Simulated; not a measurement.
# SnC5: one candidate of a structure search, part 2 of 2

Aim: relax a trial structure of SnC5 and see where it ends.

DFT PBE, scalar-relativistic, plane waves, PAW.

### Step 4. Coarse relaxation, continued

The end of the coarse run is made exact in the group found at a tolerance of 0.06 Å and reduced to its primitive cell.

File input.yaml:

```yaml
crystal:
  lattice:
    - [4.8749686468, 0.0, 0.0]
    - [-2.4374843234, 4.2218466908, 0.0]
    - [0.0, 0.0, 2.5725687562]
  atoms:
    - { symbol: Sn, position: [0.0, 0.0, 0.0] }
    - { symbol: C, position: [0.3333333333, 0.6666666667, 0.0] }
    - { symbol: C, position: [0.6666666667, 0.3333333333, 0.0] }
    - { symbol: C, position: [0.5, 0.0, 0.5] }
    - { symbol: C, position: [0.5, 0.5, 0.5] }
    - { symbol: C, position: [0.0, 0.5, 0.5] }
basis:
  ecutwfc: 420
kpoints:
  mp_grid: { grid: [6, 6, 6] }
hamiltonian:
  xc: pbe
scf:
  occupations: { method: gaussian, width: 0.1 }
  lower_state_search: "off"
output:
  forces: true
  stress: true
  eigenvalues: true
relax:
  adjacent_minimum: "off"
  f_tol: 0.04
  max_steps: 70
  cell: { stress_tol: 0.4 }
```

On the command line:

```bash
$ dft run input.yaml --threads 1 --pin off --max-ram 2560MiB --backend cpu --events-out ev --progress --plain --runs-dir out
```

What it wrote, shortened:

```text
[...]
relax step   4: F+E_penalty+E_count = -7260.01266650 eV  Δ(F+E_penalty+E_count) = +2.396e-4 eV  max|allowed force component| = 7.401e-17 eV/Å  Δτ_max = 0.0000 Å  P = -0.022 GPa  Ω = 52.863 Å³  stress off target by 2.18e-2 GPa  SCF on the basis re-selected at this cell (its energy is not [...]
SCF converged after 7 iterations
Free energy (F): -7260.012666 eV
[...]
E sigma→0 (E₀):  -7260.009729 eV
Entropy (-TS):   -0.005875 eV (-0.979 meV/atom)
Fermi energy:    13.142384 eV
[...]
--- Forces (eV/Å), atoms counted from 1 ---
  atom   1  Sn     0.00000000     0.00000000     0.00000000
  atom   2  C     -0.00000000    -0.00000000     0.00000000
  atom   3  C     -0.00000000     0.00000000     0.00000000
  atom   4  C      0.00000000    -0.00000000     0.00000000
  atom   5  C      0.00000000    -0.00000000     0.00000000
[...]
       -0.021761       0.000000       0.000000
        0.000000      -0.021761       0.000000
        0.000000       0.000000      -0.021359
  P = ⅓ Tr σ = -0.0216 GPa (-0.216 kbar)
--- Band table (eV; the first three rows and the last of 28) ---
[... band rows left out ...]
[...]
--- Relaxed structure (3 steps of the walk, 2 accepted, 1 SCFs on fresh bases) ---
  F+E_penalty+E_count = -7260.01266650 eV   max|allowed force component| = 7.401e-17 eV/Å   (the final SCF, on the basis selected at the relaxed cell)
  cell:  # Å, volume = 52.8633 Å³
    - [4.864454311848727, 0.0, 0.0]
    - [-2.4322271559243633, 4.212741009609747, 0.0]
    - [0.0, 0.0, 2.5796160896642815]
  atoms:
    - { symbol: Sn, position: [-8.968932121599546e-36, -1.1681740753103746e-36, 0.0] }
    - { symbol: C, position: [0.33333333333333337, 0.6666666666666669, 0.0] }
    - { symbol: C, position: [0.6666666666666667, 0.33333333333333337, 0.0] }
    - { symbol: C, position: [0.5, -2.118552984037459e-36, 0.5] }
    - { symbol: C, position: [0.5, 0.5, 0.5] }
    - { symbol: C, position: [0.0, 0.5, 0.5] }
```

Wall time 17 s (1 thread of Arm Neoverse N1, shared host); peak memory 0.33 GiB.

### Step 5. Full relaxation

The end of the coarse run is made exact in the group found at a tolerance of 0.06 Å and reduced to its primitive cell.

File input.yaml:

```yaml
crystal:
  lattice:
    - [4.8644543118, 0.0, 0.0]
    - [-2.4322271559, 4.2127410096, 0.0]
    - [0.0, 0.0, 2.5796160897]
  atoms:
    - { symbol: Sn, position: [0.0, 0.0, 0.0] }
    - { symbol: C, position: [0.3333333333, 0.6666666667, 0.0] }
    - { symbol: C, position: [0.6666666667, 0.3333333333, 0.0] }
    - { symbol: C, position: [0.5, 0.0, 0.5] }
    - { symbol: C, position: [0.5, 0.5, 0.5] }
    - { symbol: C, position: [0.0, 0.5, 0.5] }
basis:
  ecutwfc: 420
kpoints:
  mp_grid: { grid: [12, 12, 14] }
hamiltonian:
  xc: pbe
scf:
  occupations: { method: gaussian, width: 0.1 }
output:
  forces: true
  stress: true
  eigenvalues: true
  write_density: true
  write_potential: true
  elf: true
  volumetric_format: npy
relax:
  adjacent_minimum: "off"
  f_tol: 0.01
  max_steps: 80
  cell: { stress_tol: 0.05 }
```

On the command line:

```bash
$ dft run input.yaml --threads 1 --pin off --max-ram 2560MiB --backend cpu --events-out ev --progress --plain --runs-dir out
```

What it wrote:

```text
Warning: RAYON_NUM_THREADS=1 ignored (pool sized by the plan → 1); use --threads N
[... 9 set-up lines as earlier in the session ...]
Crystal: 6 atoms, lattice volume = 52.863 Å³
Basis set: ecut = 420 eV, 1011 PW (Γ), exchange–correlation on 72×72×36 points (8 copies of the dense FFT grid, shifted against one another)
Bands: 23, of which v1, the nominal top of the filled ones, is band 17 counted from 1 (16 counted from 0)
[... 1 set-up line as earlier in the session ...]
Space group: P6/mmm (ITA 191), of the structure as read, at distance tolerance 3.8e-5 Å
k-points: 152 of 2016
[... 8 set-up lines as earlier in the session ...]
SCF iter   1: F=—  HF=-7260.101104 eV  |F-HF|=—  |Δ(HF+E_count)|=         —  Δρ=9.97e-3  dr2=1.48e-1  ethr=1.77e-3  ⟨swp⟩=5.3  Hψ=15657  notcnv=0
preconditioner: auto → none  [metal: Δε(μ)=0.005 eV  Ē_g=14.375 eV  σ=0.100 eV  W_gap=0.03  n_scr=8 (ndim 8)  ℏωp=29.8 eV  f_vac=0.000  D(μ)=3.38/eV (n_scr^D=32)  sad-step TF]
SCF iter   2: F=—  HF=-7260.083599 eV  |F-HF|=—  |Δ(HF+E_count)|=   1.75e-2  Δρ=7.11e-3  dr2=8.32e-2  ethr=4.36e-4  ⟨swp⟩=1.0  Hψ=4712  notcnv=0
SCF iter   3: F=—  HF=-7260.061657 eV  |F-HF|=—  |Δ(HF+E_count)|=   2.19e-2  Δρ=1.04e-3  dr2=1.20e-3  ethr=2.45e-4  ⟨swp⟩=2.2  Hψ=4911  notcnv=0
SCF iter   4: F=—  HF=-7260.061469 eV  |F-HF|=—  |Δ(HF+E_count)|=   1.88e-4  Δρ=3.25e-4  dr2=5.07e-5  ethr=3.52e-6  ⟨swp⟩=2.5  Hψ=6058  notcnv=0  defer=8
SCF iter   5: F=—  HF=-7260.061504 eV  |F-HF|=—  |Δ(HF+E_count)|=   3.46e-5  Δρ=3.99e-5  dr2=8.10e-7  ethr=1.49e-7  ⟨swp⟩=2.0  Hψ=5945  notcnv=0  defer=112
SCF iter   6: F=-7260.061504 eV  HF=-7260.061504 eV  |F-HF|=2.32e-9  |Δ(HF+E_count)|=   6.99e-8  Δρ=8.48e-6  dr2=2.53e-8  ethr=2.94e-10  ⟨swp⟩=12.2  Hψ=25695  notcnv=0
SCF 1 converged in 6 iterations: F = -7260.061504 eV  dr2 = 2.53e-8
relax step   1: F+E_penalty+E_count = -7260.06150388 eV  Δ(F+E_penalty+E_count) = +0.000e0 eV  max|allowed force component| = 2.930e-16 eV/Å  Δτ_max = 0.0000 Å  P = +0.480 GPa  Ω = 52.863 Å³  (6 SCF iters, dr2 threshold 1.00e-7 eV, accepted)
Crystal: 6 atoms, lattice volume = 53.263 Å³
Basis set: ecut = 420 eV, 1035 PW (Γ), exchange–correlation on 72×72×36 points (8 copies of the dense FFT grid, shifted against one another)
[... 2 set-up lines as earlier in the session ...]
iter 1 solved again at ethr=1.90e-5 eV; its pass at ethr=3.10e-3 eV (dr2=6.47e-3 eV) is discarded
SCF iter   1: F=—  HF=-7260.071895 eV  |F-HF|=—  |Δ(HF+E_count)|=         —  Δρ=3.84e-3  dr2=6.41e-3  ethr=1.90e-5  ⟨swp⟩=1.0  Hψ=21303  notcnv=0
preconditioner: auto → none  [metal: Δε(μ)=0.019 eV  Ē_g=14.280 eV  σ=0.100 eV  W_gap=0.11  n_scr=8 (ndim 8)  ℏωp=29.7 eV  f_vac=0.000  D(μ)=2.87/eV (n_scr^D=32)]
SCF iter   2: F=—  HF=-7260.070261 eV  |F-HF|=—  |Δ(HF+E_count)|=   1.63e-3  Δρ=1.50e-3  dr2=4.20e-4  ethr=1.89e-5  ⟨swp⟩=2.3  Hψ=4562  notcnv=0
SCF iter   3: F=—  HF=-7260.070260 eV  |F-HF|=—  |Δ(HF+E_count)|=   6.36e-7  Δρ=4.06e-4  dr2=2.70e-5  ethr=1.24e-6  ⟨swp⟩=2.3  Hψ=5960  notcnv=0
SCF iter   4: F=—  HF=-7260.070263 eV  |F-HF|=—  |Δ(HF+E_count)|=   2.68e-6  Δρ=6.04e-5  dr2=8.99e-7  ethr=7.95e-8  ⟨swp⟩=2.1  Hψ=5921  notcnv=0
iter 5 did not close the SCF: its close was put off for the readings that it lacked (scf_convergence_deferred on its scf_iter line)
SCF iter   5: F=-7260.070263 eV  HF=-7260.070263 eV  |F-HF|=3.30e-9  |Δ(HF+E_count)|=   2.09e-8  Δρ=4.94e-6  dr2=8.65e-9  ethr=2.64e-9  ⟨swp⟩=2.2  Hψ=5988  notcnv=0
SCF iter   6: F=-7260.070263 eV  HF=-7260.070263 eV  |F-HF|=2.36e-11  |Δ(HF+E_count)|=  4.51e-10  Δρ=1.07e-6  dr2=2.54e-10  ethr=2.54e-11  ⟨swp⟩=5.3  Hψ=18617  notcnv=0
SCF 2 converged in 6 iterations: F = -7260.070263 eV  dr2 = 2.54e-10
relax step   2: F+E_penalty+E_count = -7260.07026306 eV  Δ(F+E_penalty+E_count) = -8.759e-3 eV  max|allowed force component| = 3.084e-16 eV/Å  Δτ_max = 0.0000 Å  P = -0.152 GPa  Ω = 53.263 Å³  energy of the carried Pulay correction = -1.461e-3 eV  (6 SCF iters, dr2 threshold 6.00e-7 eV, accepted)
Crystal: 6 atoms, lattice volume = 53.181 Å³
iter 1 solved again at ethr=4.18e-7 eV; its pass at ethr=3.10e-3 eV (dr2=1.42e-4 eV) is discarded
SCF iter   1: F=—  HF=-7260.070953 eV  |F-HF|=—  |Δ(HF+E_count)|=         —  Δρ=5.98e-4  dr2=1.52e-4  ethr=4.18e-7  ⟨swp⟩=2.0  Hψ=20243  notcnv=0
preconditioner: auto → none  [metal: Δε(μ)=0.015 eV  Ē_g=14.266 eV  σ=0.100 eV  W_gap=0.09  n_scr=8 (ndim 8)  ℏωp=29.7 eV  f_vac=0.000  D(μ)=3.17/eV (n_scr^D=32)]
SCF iter   2: F=—  HF=-7260.070964 eV  |F-HF|=—  |Δ(HF+E_count)|=   1.15e-5  Δρ=2.28e-4  dr2=9.63e-6  ethr=4.18e-7  ⟨swp⟩=2.3  Hψ=4584  notcnv=0
SCF iter   3: F=—  HF=-7260.070964 eV  |F-HF|=—  |Δ(HF+E_count)|=   4.91e-7  Δρ=6.23e-5  dr2=6.48e-7  ethr=2.83e-8  ⟨swp⟩=1.8  Hψ=5207  notcnv=0
iter 4 did not close the SCF: its close was put off for the readings that it lacked (scf_convergence_deferred on its scf_iter line)
SCF iter   4: F=-7260.070964 eV  HF=-7260.070964 eV  |F-HF|=8.61e-9  |Δ(HF+E_count)|=   1.11e-7  Δρ=8.53e-6  dr2=2.16e-8  ethr=1.90e-9  ⟨swp⟩=2.2  Hψ=5950  notcnv=0
iter 5 did not close the SCF: its close was put off for the readings that it lacked (scf_convergence_deferred on its scf_iter line)
SCF iter   5: F=-7260.070964 eV  HF=-7260.070964 eV  |F-HF|=7.73e-11  |Δ(HF+E_count)|=  8.30e-10  Δρ=8.03e-7  dr2=2.31e-10  ethr=6.35e-11  ⟨swp⟩=2.0  Hψ=5969  notcnv=0
SCF iter   6: F=-7260.070964 eV  HF=-7260.070964 eV  |F-HF|=4.55e-12  |Δ(HF+E_count)|=  7.28e-12  Δρ=1.88e-7  dr2=7.37e-12  ethr=1.00e-12  ⟨swp⟩=4.4  Hψ=16444  notcnv=0
SCF 3 converged in 6 iterations: F = -7260.070964 eV  dr2 = 7.37e-12
relax step   3: F+E_penalty+E_count = -7260.07096398 eV  Δ(F+E_penalty+E_count) = -7.009e-4 eV  max|allowed force component| = 1.850e-16 eV/Å  Δτ_max = 0.0000 Å  P = -0.010 GPa  Ω = 53.181 Å³  energy of the carried Pulay correction = -1.166e-3 eV  (6 SCF iters, dr2 threshold 6.00e-7 eV, accepted)
[... 13 lines left out ...]
relax step   4: F+E_penalty+E_count = -7260.07100840 eV  Δ(F+E_penalty+E_count) = -4.442e-5 eV  max|allowed force component| = 1.850e-16 eV/Å  Δτ_max = 0.0000 Å  P = +0.043 GPa  Ω = 53.173 Å³  energy of the carried Pulay correction = -1.157e-3 eV  (6 SCF iters, dr2 threshold 1.52e-7 eV, accepted)
[... 15 lines left out ...]
relax step   5: F+E_penalty+E_count = -7260.07097215 eV  Δ(F+E_penalty+E_count) = +3.625e-5 eV  max|allowed force component| = 1.049e-16 eV/Å  Δτ_max = 0.0000 Å  P = +0.001 GPa  Ω = 53.187 Å³  energy of the carried Pulay correction = -1.195e-3 eV  (7 SCF iters, accepted)
[... 12 lines left out ...]
relax step   6: F+E_penalty+E_count = -7260.07233973 eV  Δ(F+E_penalty+E_count) = -1.368e-3 eV  max|allowed force component| = 7.093e-17 eV/Å  Δτ_max = 0.0000 Å  P = +0.026 GPa  Ω = 53.187 Å³  stress off target by 5.76e-2 GPa  SCF on the basis re-selected at this cell (its energy is not comparable with the rows above)  (6 SCF iters)
[... 14 lines left out ...]
relax step   7: F+E_penalty+E_count = -7260.07230997 eV  Δ(F+E_penalty+E_count) = +2.975e-5 eV  max|allowed force component| = 2.961e-16 eV/Å  Δτ_max = 0.0000 Å  P = +0.001 GPa  Ω = 53.197 Å³  energy of the carried Pulay correction = -3.341e-5 eV  (6 SCF iters, accepted)
iter 1 solved again at ethr=4.12e-8 eV; its pass at ethr=3.10e-3 eV (dr2=1.40e-5 eV) is discarded
SCF iter   1: F=—  HF=-7260.072314 eV  |F-HF|=—  |Δ(HF+E_count)|=         —  Δρ=1.67e-6  dr2=1.95e-10  ethr=4.12e-8  ⟨swp⟩=3.6  Hψ=24813  notcnv=0
eigensolver tolerance schedule: the retry pair's looser diagonalisation over-reported the residual by 71925.08 of it (diagonalisation noise at 21.28 of the residual, at the tolerance the schedule requests for it); recorded, not acted on — ethr = c·dr2/N_el stays at c = 1.0e-1
SCF iter   2: F=—  HF=-7260.072358 eV  |F-HF|=—  |Δ(HF+E_count)|=   4.40e-5  Δρ=8.85e-7  dr2=6.04e-11  ethr=1.00e-12  ⟨swp⟩=3.5  Hψ=8379  notcnv=0
iter 3 did not close the SCF: its close was put off for the readings that it lacked (scf_convergence_deferred on its scf_iter line)
SCF iter   3: F=-7260.072358 eV  HF=-7260.072358 eV  |F-HF|=3.00e-11  |Δ(HF+E_count)|=  1.94e-10  Δρ=3.30e-7  dr2=6.90e-12  ethr=1.00e-12  ⟨swp⟩=1.0  Hψ=3496  notcnv=0
iter 4 did not close the SCF: its close was put off for the readings that it lacked (scf_convergence_deferred on its scf_iter line)
SCF iter   4: F=-7260.072358 eV  HF=-7260.072358 eV  |F-HF|=9.09e-13  |Δ(HF+E_count)|=  3.46e-11  Δρ=2.99e-8  dr2=2.46e-13  ethr=1.00e-12  ⟨swp⟩=1.0  Hψ=3496  notcnv=0
iter 5 did not close the SCF: its close was put off for the readings that it lacked (scf_convergence_deferred on its scf_iter line)
SCF iter   5: F=-7260.072358 eV  HF=-7260.072358 eV  |F-HF|=9.09e-13  |Δ(HF+E_count)|=  9.09e-13  Δρ=1.10e-8  dr2=3.91e-14  ethr=1.00e-12  ⟨swp⟩=1.0  Hψ=3496  notcnv=0
iter 6 did not close the SCF: its close was put off for the readings that it lacked (scf_convergence_deferred on its scf_iter line)
SCF iter   6: F=-7260.072358 eV  HF=-7260.072358 eV  |F-HF|=1.82e-12  |Δ(HF+E_count)|=  9.09e-13  Δρ=4.99e-9  dr2=5.54e-15  ethr=1.00e-12  ⟨swp⟩=1.0  Hψ=3496  notcnv=0
SCF iter   7: F=-7260.072358 eV  HF=-7260.072358 eV  |F-HF|=3.64e-12  |Δ(HF+E_count)|=  1.82e-12  Δρ=3.17e-9  dr2=1.20e-15  ethr=1.00e-12  ⟨swp⟩=2.2  Hψ=9691  notcnv=0
SCF 8 converged in 7 iterations: F = -7260.072358 eV  dr2 = 1.20e-15
relax step   8: F+E_penalty+E_count = -7260.07235755 eV  Δ(F+E_penalty+E_count) = -4.758e-5 eV  max|allowed force component| = 2.220e-16 eV/Å  Δτ_max = 0.0000 Å  P = +0.001 GPa  Ω = 53.197 Å³  stress off target by 2.59e-3 GPa  SCF on the basis re-selected at this cell (its energy is not comparable with the rows above)  (7 SCF iters)
basis re-selected at this cell: Δ(F+E_penalty+E_count) = -4.758e-5 eV, ΔP = +0.000 GPa vs the last step (what re-selecting the basis moved, of the pressure what is left beyond the Pulay correction that the steps carried, after the strain that the cell walked since its last selection, with what the two solves' SCF thresholds leave and, on support functions, any second-order correction that the steps lacked; it is no measure of the basis error at this ecutwfc). This SCF's stress stands 2.59e-3 GPa from its target on what of the cell is left free (relax.cell.stress_tol is 5.00e-2 GPa) and its largest allowed force component is 2.22e-16 eV/Å (relax.f_tol is 1.00e-2 eV/Å): within both
SCF converged after 7 iterations
Free energy (F): -7260.072358 eV
Harris-Foulkes:  -7260.072358 eV  (|F-HF|=3.64e-12)
Internal energy: -7260.056841 eV  (E = F + TS)
E sigma→0 (E₀):  -7260.064599 eV
Entropy (-TS):   -0.015516 eV (-2.586 meV/atom)
Fermi energy:    13.098467 eV
--- Per-component energies (eV) ---
  E_band       = 58.590549
  E_kinetic    = 596.921168
  E_local      = -886.506015  (includes V_loc(G=0)·N_el)
  E_nonlocal   = 104.626297
  E_hartree    = 504.014868
  E_xc         = -617.639801
  E_vxc        = -387.111623  (∫ρ·V_xc dr)
  E_paw        = -4624.136533  (= ΣΔE_a)
  E_vpaw       = -377.369031  (= ΣTr[D̂ρ^β])
  E_aug_tail   = 0.000016  (compensation charges beyond the density's cutoff)
  E_ewald      = -2337.336842
  E_smearing   = -0.015516  (= −TS)
  E_closure    = -0.000000  (closes the sum)
  Σ components = -7260.072358   (vs F -7260.072358, Δ=0.00e0)
--- Forces (eV/Å), atoms counted from 1 ---
  atom   1  Sn     0.00000000     0.00000000     0.00000000
  atom   2  C      0.00000000    -0.00000000     0.00000000
  atom   3  C      0.00000000     0.00000000     0.00000000
  atom   4  C     -0.00000000     0.00000000     0.00000000
  atom   5  C      0.00000000    -0.00000000     0.00000000
  atom   6  C      0.00000000     0.00000000     0.00000000
  max |Σ_I F_I| component: 1.05e-30 eV/Å
--- Stress (GPa, compression-positive) ---
        0.002586       0.000000       0.000000
        0.000000       0.002586       0.000000
        0.000000       0.000000      -0.002178
  P = ⅓ Tr σ = 0.0010 GPa (0.010 kbar)
--- Band table (eV; the first three rows and the last of 152) ---
  k-point 0: bands = ["-9.6329", "-8.7704", "-8.7704", "-8.4692", "-8.4692", "-5.1669", "-0.2753", "1.4402", "1.4402", "4.8631", "5.1856", "5.1856", "10.1712", "12.4210", "12.4210", "14.3432", "14.5921", "14.7655", "15.5019", "15.5019", "17.9477", "17.9477", "18.9461"]
  k-point 1: bands = ["-9.5649", "-8.7657", "-8.7657", "-8.5007", "-8.5007", "-5.0672", "-0.1809", "1.5296", "1.5296", "4.9665", "5.3055", "5.3055", "9.4378", "12.5165", "12.5165", "13.9533", "14.6430", "14.7469", "14.7469", "14.8494", "18.4862", "18.4862", "19.6933"]
  k-point 2: bands = ["-9.3730", "-8.7524", "-8.7524", "-8.5877", "-8.5877", "-4.7680", "0.1020", "1.7979", "1.7979", "5.2803", "5.6613", "5.6613", "7.8861", "12.3400", "12.7916", "12.7916", "13.2940", "13.2940", "14.7885", "15.7585", "19.2736", "19.2736", "19.3402"]
  k-point 151: bands = ["-9.0760", "-9.0760", "-8.6704", "-8.6704", "-8.1996", "0.9537", "0.9537", "1.4564", "1.4564", "4.3037", "5.1274", "9.0238", "9.4038", "9.4038", "9.9448", "9.9448", "11.1608", "13.5168", "13.6483", "13.6483", "14.6028", "15.2974", "18.7320"]
--- Relaxed structure (6 steps of the walk, 6 accepted, 2 SCFs on fresh bases) ---
  F+E_penalty+E_count = -7260.07235755 eV   max|allowed force component| = 2.220e-16 eV/Å   (the final SCF, on the basis selected at the relaxed cell)
  cell:  # Å, volume = 53.1971 Å³
    - [4.903300371522847, 0.0, 0.0]
    - [-2.4516501857614235, 4.246382684124462, 0.0]
    - [0.0, 0.0, 2.554936475942554]
  atoms:
    - { symbol: Sn, position: [4.4473979300162036e-35, -3.7938585826553395e-35, 0.0] }
    - { symbol: C, position: [0.3333333333333333, 0.6666666666666667, 0.0] }
    - { symbol: C, position: [0.6666666666666667, 0.3333333333333333, 0.0] }
    - { symbol: C, position: [0.5, -2.650938842273815e-35, 0.49999999999999994] }
    - { symbol: C, position: [0.5, 0.5, 0.49999999999999994] }
    - { symbol: C, position: [0.0, 0.5, 0.49999999999999994] }
```

It took 2.9 min on 1 thread of Arm Neoverse N1, shared host; peak memory 0.44 GiB.

The steps of the relaxation:

```csv
step,E - E(step 1) (eV/cell),largest force component (eV/Å),pressure (GPa),volume (Å³)
1,0.0000,0.0000,0.48,52.86
2,-0.0088,0.0000,-0.15,53.26
3,-0.0095,0.0000,-0.01,53.18
4,-0.0095,0.0000,0.04,53.17
5,-0.0095,0.0000,0.00,53.19
6,-0.0108,0.0000,0.03,53.19
7,-0.0108,0.0000,0.00,53.20
8,-0.0109,0.0000,0.00,53.20
```

Step 1 is the start. Steps 6, 8 each repeat the geometry before them on a plane-wave basis chosen anew, so the energy can jump there without any move.

|  | before | after | change |
| --- | --- | --- | --- |
| a (Å) | 4.864 | 4.903 | +0.8 % |
| b (Å) | 4.864 | 4.903 | +0.8 % |
| c (Å) | 2.580 | 2.555 | -1.0 % |
| volume (Å³/atom) | 8.81 | 8.87 | +0.6 % |
| shortest distance (Å) | 1.907 | 1.907 | 0.0 % |
| space group (0.01 Å) | P6/mmm | P6/mmm | same |

Forces and stress were held to the start's 24 operations: a distortion of lower symmetry was not tested.

Density in a lattice plane of the grid's cell (edges 4.90 and 4.90 Å, at 0.000 of the third edge), which holds Sn and C.

Ten even steps from ' ' (0.16 e/Å³) to '@' (16.58 e/Å³):
```
##==::                                  ..::++##
--..                                    ..::--==
..                                        ......
                                                
                                                
                                                
                                                
                                                
                                                
                                                
                                                
                                                
                                                
                                                
                                                
                                                
........                                        
--==--::..                                    ..
####++::..                                  ::==
@@%%==..                                  ..==%%
```
Columns run along the first of these edges and rows up along the second, over one cell in 24 and 20 even steps from the bottom left corner. Atoms in the plane (fractional): Sn at (0.00, 1.00), C at (0.33, 0.67), C at (0.67, 0.33).

ELF in the same plane.

Ten even steps from '0' (0.00) to '9' (0.74):
```
001342111122211112343100
123332123445432112343100
343221246888753212343322
432113689999863212334444
221236887678863212233333
111368852268853111122221
112589621389741111111111
113699645898421112222211
113799889974211245665421
113688888632123688888631
112456654211247998899731
111222221112489854699631
111111111114798312698521
112222111135886225886311
233333221236887678863212
444443321236899998631123
322334321235788864212234
100134321123454432123332
000134321111222111124310
000243211111111111234200
```
Columns run along the first of these edges and rows up along the second, over one cell in 24 and 20 even steps from the bottom left corner. Atoms in the plane (fractional): Sn at (0.00, 1.00), C at (0.33, 0.67), C at (0.67, 0.33).

Both are smooth fields of the valence electrons: close to the nuclei they are not physical.

Maxima of ELF outside the ion cores: 0.82 beside C, off the lines to its neighbours, 0.7 Å from C; 0.80 on the C–C line, 0.7 Å from C.

### Step 6. What came out

The summary covers parts 1 to 2. Changes of volume or cell count from the first structure of part 1.

| quantity | value |
| --- | --- |
| symmetry at the end (tolerance 0.05 Å) | space group P6/mmm (No. 191) |
| conventional cell | a = 4.903 Å, b = 4.903 Å, c = 2.555 Å, α = 90.00°, β = 90.00°, γ = 120.00° |
| volume | 8.87 Å³/atom |
| energy over the elements, grey Sn | +3.14 eV/atom |
| gap on the mesh | none (metal) |

In words: The space group P6/mmm (No. 191) is kept, and the volume per atom shrinks by 46.3 % from the first guess. With a positive formation energy it can't be a ground state. No finished test with a distortion of lower symmetry is shown, so the end may be a saddle point.
